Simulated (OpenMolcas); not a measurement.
**CoH2S2 (Co(SH)2): a chain of runs**

Aim: a series of 12 runs (ROHF/ANO-R0, CASSCF(11,7)/ANO-R1, CASPT2[IPEA 0](11,7)/ANO-R1, PC-NEVPT2(11,7)/ANO-R1, MC-PDFT[tOreLYP](11,7)/ANO-R1, SC-NEVPT2(11,7)/ANO-R1, CASPT2(11,7)/ANO-R1) of CoH2S2. 

Program for the calculation: OpenMolcas 26.06.

**1. The molecule**

CoH2S2: 5 atoms, total charge 0, spin state quartet. As SMILES, `[SH][Co][SH]`. The shape comes from GFN2-xTB, which is rough for such elements, and wasn't checked as a minimum. This is one conformer, not always the lowest.

Bond lengths: Co1–S2 2.126 Å, Co1–S4 2.127 Å, S2–H3 1.335 Å, S4–H5 1.331 Å. Angles: S2–Co1–S4 144.0°, Co1–S2–H3 92.2°, Co1–S4–H5 96.0°.

**2. The energy at ROHF/ANO-R0 (sfX2C) (run 1)**

step1.inp

```
>>> EXPORT MOLCAS_PRINT=2
&GATEWAY
COORD
5
bohr
Co     0.98006866     0.27788423    -0.25524531
S     -0.30229949    -0.06534673     3.53575317
H      1.90754624     0.72569263     4.45958358
S     -0.10527664    -0.12702739    -4.10405051
H     -2.48001987    -0.81120273    -3.63605983
BASIS=ANO-R0
GROUP=NoSym
&SEWARD
&SCF
UHF
SPIN=4
PRORBITALS=1 1
&RASSCF
FILEORB=$Project.UnaOrb
SPIN=4
NACTEL=3 0 0
INACTIVE=29
RAS2=3
OUTORBITALS=Canonical
ORBLISTING=Few
```

On the command line:

```console
$ export MOLCAS_MEM=1860
$ pymolcas step1.inp > step1.log
```

Standard output, cut to the lines that bear on the results:

```text
--- Start Module: gateway ---
[...]
--- Stop Module: gateway /rc=_RC_ALL_IS_WELL_ ---
[...]
      Basis functions           35
[...]
--- Start Module: scf ---
[...]
       Convergence after  34 Iterations
[...]
::    Total SCF energy                              -2189.9397191073
[...]
      Total spin, S                                     1.5005029512
[...]
--- Stop Module: scf /rc=_RC_ALL_IS_WELL_ ---
[...]
--- Start Module: rasscf ---
[...]
      Number of active orbitals                  3
[...]
      Spin quantum number                      1.5
[...]
      Active orbitals                            3
[...]
      Number of CSFs                             1
[...]
      Number of root(s) required                 1
[...]
      Convergence after 13 iterations
[...]
      printout of CI-coefficients larger than  0.05 for root  1
      energy=   -2189.939328
      conf/sym  111     Coeff  Weight
             1  uuu   1.00000 1.00000
      Natural orbitals and occupation numbers for root  1
      sym 1:   1.000000   1.000000   1.000000
      ************************************************************************************************************************
      *                                                    Final results                                                     *
[...]
::    RASSCF root number  1 Total energy:  -2189.93932784
[...]
      Total electronic charge=   61.000000
      Total            charge=   -0.000000
[...]
      Dipole Moment (debye):
      Origin of the operator (angstrom)=    0.1871    0.0430   -0.1372
                   X=  3.2061E+00               Y=  1.0364E+00               Z=  8.4907E-02           Total=  3.3705E+00
      Quadrupole Moment (debye*angstrom):
[...]
--- Stop Module: rasscf /rc=_RC_ALL_IS_WELL_ ---
[...]
```

It took 5.1 s on 1 thread of Arm Neoverse V2, shared host; peak memory 0.41 GiB.

**3. The vertical excitations at CASSCF(11,7)/ANO-R1 (sfX2C, RICD fitting, 5 states averaged) (run 2)**

step2.inp

```
* CoH2S2 CASSCF
>>> EXPORT MOLCAS_PRINT=2
&GATEWAY
Coord
5
bohr
Co     0.98006866     0.27788423    -0.25524531
S     -0.30229949    -0.06534673     3.53575317
H      1.90754624     0.72569263     4.45958358
S     -0.10527664    -0.12702739    -4.10405051
H     -2.48001987    -0.81120273    -3.63605983
Basis = ANO-R0
Group = NoSym
&SEWARD
&RASSCF
FileOrb = $CurrDir/step1.RasOrb
Alter = 3
1 20 26
1 22 28
1 23 29
Spin = 4
Nactel = 11 0 0
Inactive = 25
Ras2 = 7
CIRoot = 5 5 1
OrbListing = Nothing
>>> COPY $Project.RunFile RUNFIL1
>>> COPY $Project.RasOrb INPORB
&GATEWAY
Coord
5
bohr
Co     0.98006866     0.27788423    -0.25524531
S     -0.30229949    -0.06534673     3.53575317
H      1.90754624     0.72569263     4.45958358
S     -0.10527664    -0.12702739    -4.10405051
H     -2.48001987    -0.81120273    -3.63605983
Basis = ANO-R1
Group = NoSym
RICD
&SEWARD
>>> COPY $Project.RunFile RUNFIL2
&EXPBAS
&RASSCF
FileOrb = $Project.ExpOrb
Spin = 4
Nactel = 11 0 0
Inactive = 25
Ras2 = 7
CIRoot = 5 5 1
OrbListing = Few
```

On the command line:

```console
$ export MOLCAS_MEM=1860
$ pymolcas step2.inp > step2.log
```

Standard output:

```text
--- Start Module: gateway ---

                                              &GATEWAY

                       available to each process: 1.9 GB of memory, 1 thread

++    Symmetry information:
      ---------------------

                    Character Table for C1

                             E
                    a        1  x, y, xy, Rz, z, xz, Ry, yz, Rx, I
--

++    Basis set information:
      ----------------------

      Basis set label: CO.ANO-R...4S2P1D.

      Electronic valence basis set:
      ------------------
      Associated Effective Charge  27.000000 au
      Associated Actual Charge     27.000000 au
      Nuclear Model: Finite nucleus - Gaussian distribution
        Gaussian exponent, Xi/bohr**(-2):  2.87167E+08

      Shell  nPrim  nBasis  Cartesian Spherical Contaminant
         s      20       4        X
         p      12       2        X
         d       9       1                 X

      Basis set label: S.ANO-R...3S2P.

      Electronic valence basis set:
      ------------------
      Associated Effective Charge  16.000000 au
      Associated Actual Charge     16.000000 au
      Nuclear Model: Finite nucleus - Gaussian distribution
        Gaussian exponent, Xi/bohr**(-2):  4.04080E+08

      Shell  nPrim  nBasis  Cartesian Spherical Contaminant
         s      17       3        X
         p      11       2        X

      Basis set label: H.ANO-R...1S.

      Electronic valence basis set:
      ------------------
      Associated Effective Charge   1.000000 au
      Associated Actual Charge      1.000000 au
      Nuclear Model: Finite nucleus - Gaussian distribution
        Gaussian exponent, Xi/bohr**(-2):  2.12482E+09

      Shell  nPrim  nBasis  Cartesian Spherical Contaminant
         s       7       1        X

      Basis set label: S.ANO-R...3S2P.

      Electronic valence basis set:
      ------------------
      Associated Effective Charge  16.000000 au
      Associated Actual Charge     16.000000 au
      Nuclear Model: Finite nucleus - Gaussian distribution
        Gaussian exponent, Xi/bohr**(-2):  4.04080E+08

      Shell  nPrim  nBasis  Cartesian Spherical Contaminant
         s      17       3        X
         p      11       2        X

      Basis set label: H.ANO-R...1S.

      Electronic valence basis set:
      ------------------
      Associated Effective Charge   1.000000 au
      Associated Actual Charge      1.000000 au
      Nuclear Model: Finite nucleus - Gaussian distribution
        Gaussian exponent, Xi/bohr**(-2):  2.12482E+09

      Shell  nPrim  nBasis  Cartesian Spherical Contaminant
         s       7       1        X
--

++    Molecular structure info:
      -------------------------

                    ************************************************
                    **** Cartesian Coordinates / bohr, angstrom ****
                    ************************************************

     Center  Label                x              y              z                     x              y              z
        1      CO1              0.980069       0.277884      -0.255245              0.518630       0.147050      -0.135070
        2      S2              -0.302299      -0.065347       3.535753             -0.159970      -0.034580       1.871040
        3      H3               1.907546       0.725693       4.459584              1.009430       0.384020       2.359910
        4      S4              -0.105277      -0.127027      -4.104051             -0.055710      -0.067220      -2.171770
        5      H5              -2.480020      -0.811203      -3.636060             -1.312370      -0.429270      -1.924120

                    ***************************************
                    *    InterNuclear Distances / bohr    *
                    ***************************************

               1 CO1           2 S2            3 H3            4 S4            5 H5
    1 CO1      0.000000
    2 S2       4.016708        0.000000
    3 H3       4.826009        2.522424        0.000000
    4 S4       4.019357        7.642593        8.838236        0.000000
    5 H5       4.958652        7.532176        9.335536        2.515257        0.000000

                    *******************************************
                    *    InterNuclear Distances / angstrom    *
                    *******************************************

               1 CO1           2 S2            3 H3            4 S4            5 H5
    1 CO1      0.000000
    2 S2       2.125550        0.000000
    3 H3       2.553814        1.334809        0.000000
    4 S4       2.126952        4.044286        4.676993        0.000000
    5 H5       2.624006        3.985856        4.940153        1.331017        0.000000
--

            Nuclear Potential Energy            276.31277440 au

--- Stop Module: gateway /rc=_RC_ALL_IS_WELL_ ---

--- Start Module: seward ---

                                              &SEWARD

                       available to each process: 1.9 GB of memory, 1 thread

               SEWARD will generate:
                  Multipole Moment integrals up to order  2
                  Kinetic Energy integrals
                  Nuclear Attraction integrals (finite nuclei - Gaussian type)
                  One-Electron Hamiltonian integrals
                  Velocity integrals
                  Relativistic X2C integrals
                  Orbital angular momentum around (  0.3535   0.0812  -0.2593 )
                  Velocity quadrupole around (  0.3535   0.0812  -0.2593 )
                  Atomic mean-field integrals
                  Two-Electron Repulsion integrals

[... 73 lines left out ...]
      weights                                0.200 0.200 0.200 0.200 0.200
[... 43 lines left out ...]
      Convergence after103 iterations
[... 10 lines left out ...]
      printout of CI-coefficients larger than  0.05 for root  1
[... 1 line left out ...]
      conf/sym  1111111     Coeff  Weight
[... 4 lines left out ...]
      energy=   -2189.940142
[... 5 lines left out ...]
      printout of CI-coefficients larger than  0.05 for root  3
[... 1 line left out ...]
      conf/sym  1111111     Coeff  Weight
[... 7 lines left out ...]
      energy=   -2189.931415
[... 7 lines left out ...]
      printout of CI-coefficients larger than  0.05 for root  5
[... 1 line left out ...]
      conf/sym  1111111     Coeff  Weight
[... 8 lines left out ...]
      Natural orbitals and occupation numbers for root  2
[... 5 lines left out ...]
      Natural orbitals and occupation numbers for root  4
[... 6 lines left out ...]
      *                                                    Final results                                                     *
[... 6 lines left out ...]
      RASSCF energy for state  5                  -2189.92687993
[... 12 lines left out ...]
::    RASSCF root number  1 Total energy:  -2189.94115280
[... 1 line left out ...]
::    RASSCF root number  3 Total energy:  -2189.93209271
[... 1 line left out ...]
::    RASSCF root number  5 Total energy:  -2189.92687993
[... 29 lines left out ...]
      Dipole Moment (debye):
[... 105 lines left out ...]
      Dipole Moment (debye):
[... 105 lines left out ...]
      Dipole Moment (debye):
[... 106 lines left out ...]
      Dipole Moment (debye):
[... 106 lines left out ...]
      Dipole Moment (debye):
[... 80 lines left out ...]
      Natural orbitals for root   2 are written to the RASORB.2 file
[... 1 line left out ...]
      Natural orbitals for root   4 are written to the RASORB.4 file
[... 1 line left out ...]
      Spin density orbitals for root   1 are written to the SPDORB.1 file
[... 1 line left out ...]
      Spin density orbitals for root   3 are written to the SPDORB.3 file
[... 1 line left out ...]
      Spin density orbitals for root   5 are written to the SPDORB.5 file
[... 254 lines left out ...]
      weights                                0.200 0.200 0.200 0.200 0.200
[... 38 lines left out ...]
      Convergence after 89 iterations
[... 10 lines left out ...]
      printout of CI-coefficients larger than  0.05 for root  1
[... 1 line left out ...]
      conf/sym  1111111     Coeff  Weight
[... 5 lines left out ...]
      energy=   -2190.359698
[... 8 lines left out ...]
      printout of CI-coefficients larger than  0.05 for root  3
[... 1 line left out ...]
      conf/sym  1111111     Coeff  Weight
[... 7 lines left out ...]
      energy=   -2190.356160
[... 6 lines left out ...]
      printout of CI-coefficients larger than  0.05 for root  5
[... 1 line left out ...]
      conf/sym  1111111     Coeff  Weight
[... 6 lines left out ...]
      Natural orbitals and occupation numbers for root  2
[... 5 lines left out ...]
      Natural orbitals and occupation numbers for root  4
[... 6 lines left out ...]
      *                                                    Final results                                                     *
[... 6 lines left out ...]
      RASSCF energy for state  5                  -2190.35007166
[... 12 lines left out ...]
::    RASSCF root number  1 Total energy:  -2190.35992799
[... 1 line left out ...]
::    RASSCF root number  3 Total energy:  -2190.35651783
[... 1 line left out ...]
::    RASSCF root number  5 Total energy:  -2190.35007166
[... 68 lines left out ...]
      Dipole Moment (debye):
[... 112 lines left out ...]
      Dipole Moment (debye):
[... 112 lines left out ...]
      Dipole Moment (debye):
[... 114 lines left out ...]
      Dipole Moment (debye):
[... 48 lines left out ...]
      Natural Bond Order analysis for root number:  4

++    Natural Bond Order analysis
      ---------------------------
      Based on LoProp computed density
      -------------------------------------------------------------------------------------
      Atom A       Atom B       Bond Order
      -------------------------------------------------------------------------------------
      NBO located      0.950 non-bonded electrons on atom CO1
      NBO located      1.020 non-bonded electrons on atom CO1
      NBO located      0.986 non-bonded electrons on atom CO1
      NBO located      0.995 non-bonded electrons on atom CO1
      NBO located      0.998 non-bonded electrons on atom CO1
      NBO located      0.999 non-bonded electrons on atom CO1
      NBO located      1.000 non-bonded electrons on atom CO1
      NBO located      1.000 non-bonded electrons on atom CO1
      NBO located      1.000 non-bonded electrons on atom CO1
      NBO located      1.000 non-bonded electrons on atom CO1
      NBO located      1.000 non-bonded electrons on atom CO1
      NBO located      0.933 non-bonded electrons on atom S2
      NBO located      0.997 non-bonded electrons on atom S2
      NBO located      1.000 non-bonded electrons on atom S2
      NBO located      1.000 non-bonded electrons on atom S2
      NBO located      1.000 non-bonded electrons on atom S2
      NBO located      1.000 non-bonded electrons on atom S2
      NBO located      0.998 non-bonded electrons on atom S4
      NBO located      0.999 non-bonded electrons on atom S4
      NBO located      1.000 non-bonded electrons on atom S4
      NBO located      1.000 non-bonded electrons on atom S4
      NBO located      1.000 non-bonded electrons on atom S4
      The remaining    9.690 electrons are to be considered as diffuse
--

--

      Von Neumann Entropy (Root   5) =  1.60378

      Mulliken population analysis for root number:  5
      -----------------------------------------------

++    Molecular charges:
      ------------------

      Mulliken charges per centre and basis function type
      ---------------------------------------------------

                CO1     S2      H3      S4      H5
      1s       2.0000  2.0000  0.6808  2.0000  0.6624
      2s       2.0000  2.0002  0.1670  2.0003  0.1750
      2px      2.0000  2.0001  0.0269  2.0001  0.0298
[... 30 lines of this table left out ...]
      N-E      1.0838 -0.6292  0.0854 -0.6382  0.0982

      Total electronic charge=   61.000000

      Total            charge=   -0.000000
--

      Expectation values of various properties for root number:  5
      -----------------------------------------------------------

++    Molecular properties:
      ---------------------

      Charge (e):
                      =   -0.0000
      Dipole Moment (debye):
      Origin of the operator (angstrom)=    0.1871    0.0430   -0.1372
                   X=  2.7993E+00               Y=  9.3517E-01               Z=  6.0311E-01           Total=  3.0124E+00
      Quadrupole Moment (debye*angstrom):
      Origin of the operator (angstrom)=    0.1871    0.0430   -0.1372
                  XX= -3.7034E+01              XY=  2.2111E+00              XZ=  3.9961E+00              YY= -4.3151E+01
                  YZ=  1.0988E+00              ZZ= -5.8536E+01
      In traceless form (debye*angstrom)
                  XX=  1.3810E+01              XY=  3.3166E+00              XZ=  5.9941E+00              YY=  4.6334E+00
                  YZ=  1.6481E+00              ZZ= -1.8444E+01
--

      Mulliken spin population analysis for root number:  5
      ---------------------------------------------------

++    Molecular charges:
      ------------------

      Mulliken spin population per centre and basis function type
      ---------------------------------------------------

                CO1     S2      H3      S4      H5
      1s       0.0000  0.0000  0.0014 -0.0000  0.0014
      2s       0.0000  0.0000  0.0010 -0.0000  0.0011
      2px      0.0000 -0.0000 -0.0000 -0.0000  0.0000
[... 28 lines of this table left out ...]
      Total    2.9553  0.0197  0.0028  0.0196  0.0027

      Total electronic spin=    3.000000
--

      LoProp population analysis for root number:  5
      -----------------------------------------------

++    LoProp analysis:
      ----------------

++    Static properties:
      ------------------

      LoProp Charges per center

                   CO1      S2       H3       S4       H5
      Nuclear     27.0000  16.0000   1.0000  16.0000   1.0000
      Electronic -25.7471 -16.7756  -0.8514 -16.7952  -0.8307

      Total        1.2529  -0.7756   0.1486  -0.7952   0.1693
--

      Natural Bond Order analysis for root number:  5

++    Natural Bond Order analysis
      ---------------------------
      Based on LoProp computed density
      -------------------------------------------------------------------------------------
      Atom A       Atom B       Bond Order
      -------------------------------------------------------------------------------------
      NBO located      1.017 non-bonded electrons on atom CO1
      NBO located      0.986 non-bonded electrons on atom CO1
      NBO located      0.995 non-bonded electrons on atom CO1
      NBO located      0.999 non-bonded electrons on atom CO1
      NBO located      0.999 non-bonded electrons on atom CO1
      NBO located      1.000 non-bonded electrons on atom CO1
      NBO located      1.000 non-bonded electrons on atom CO1
      NBO located      1.000 non-bonded electrons on atom CO1
      NBO located      1.000 non-bonded electrons on atom CO1
      NBO located      1.000 non-bonded electrons on atom CO1
      NBO located      0.928 non-bonded electrons on atom S2
      NBO located      0.997 non-bonded electrons on atom S2
      NBO located      1.000 non-bonded electrons on atom S2
      NBO located      1.000 non-bonded electrons on atom S2
      NBO located      1.000 non-bonded electrons on atom S2
      NBO located      1.000 non-bonded electrons on atom S2
      NBO located      0.998 non-bonded electrons on atom S4
      NBO located      0.999 non-bonded electrons on atom S4
      NBO located      1.000 non-bonded electrons on atom S4
      NBO located      1.000 non-bonded electrons on atom S4
      NBO located      1.000 non-bonded electrons on atom S4
      The remaining   10.643 electrons are to be considered as diffuse
--

--

      Average orbitals are written to the RASORB file
      Natural orbitals for root   1 are written to the RASORB.1 file
      Natural orbitals for root   2 are written to the RASORB.2 file
      Natural orbitals for root   3 are written to the RASORB.3 file
      Natural orbitals for root   4 are written to the RASORB.4 file
      Natural orbitals for root   5 are written to the RASORB.5 file
      Spin density orbitals for root   1 are written to the SPDORB.1 file
      Spin density orbitals for root   2 are written to the SPDORB.2 file
      Spin density orbitals for root   3 are written to the SPDORB.3 file
      Spin density orbitals for root   4 are written to the SPDORB.4 file
      Spin density orbitals for root   5 are written to the SPDORB.5 file

--- Stop Module: rasscf /rc=_RC_ALL_IS_WELL_ ---
           step2.RasOrb step2.RasOrb.1 step2.RasOrb.2 step2.RasOrb.3 step2.RasOrb.4 step2.RasOrb.5 step2.rasscf.h5 step2.SpdOrb.1 step2.SpdOrb.2 step2.SpdOrb.3 step2.SpdOrb.4
           step2.SpdOrb.5 xmldump
--- Module rasscf spent 18 seconds ---

.##################.
.# Happy landing! #.
.##################.

    Timing: Wall=34.07 User=30.58 System=2.61
```

Wall time 35 s (1 thread of Arm Neoverse V2, shared host); peak memory 0.41 GiB.

The roots found:

```csv
excited state,energy (eV)
1,0.006
2,0.093
3,0.103
4,0.268
```

Runs 3 to 10 aren't shown in full; the table further down has their settings and results.

(Part 1 of 3 ends here.)
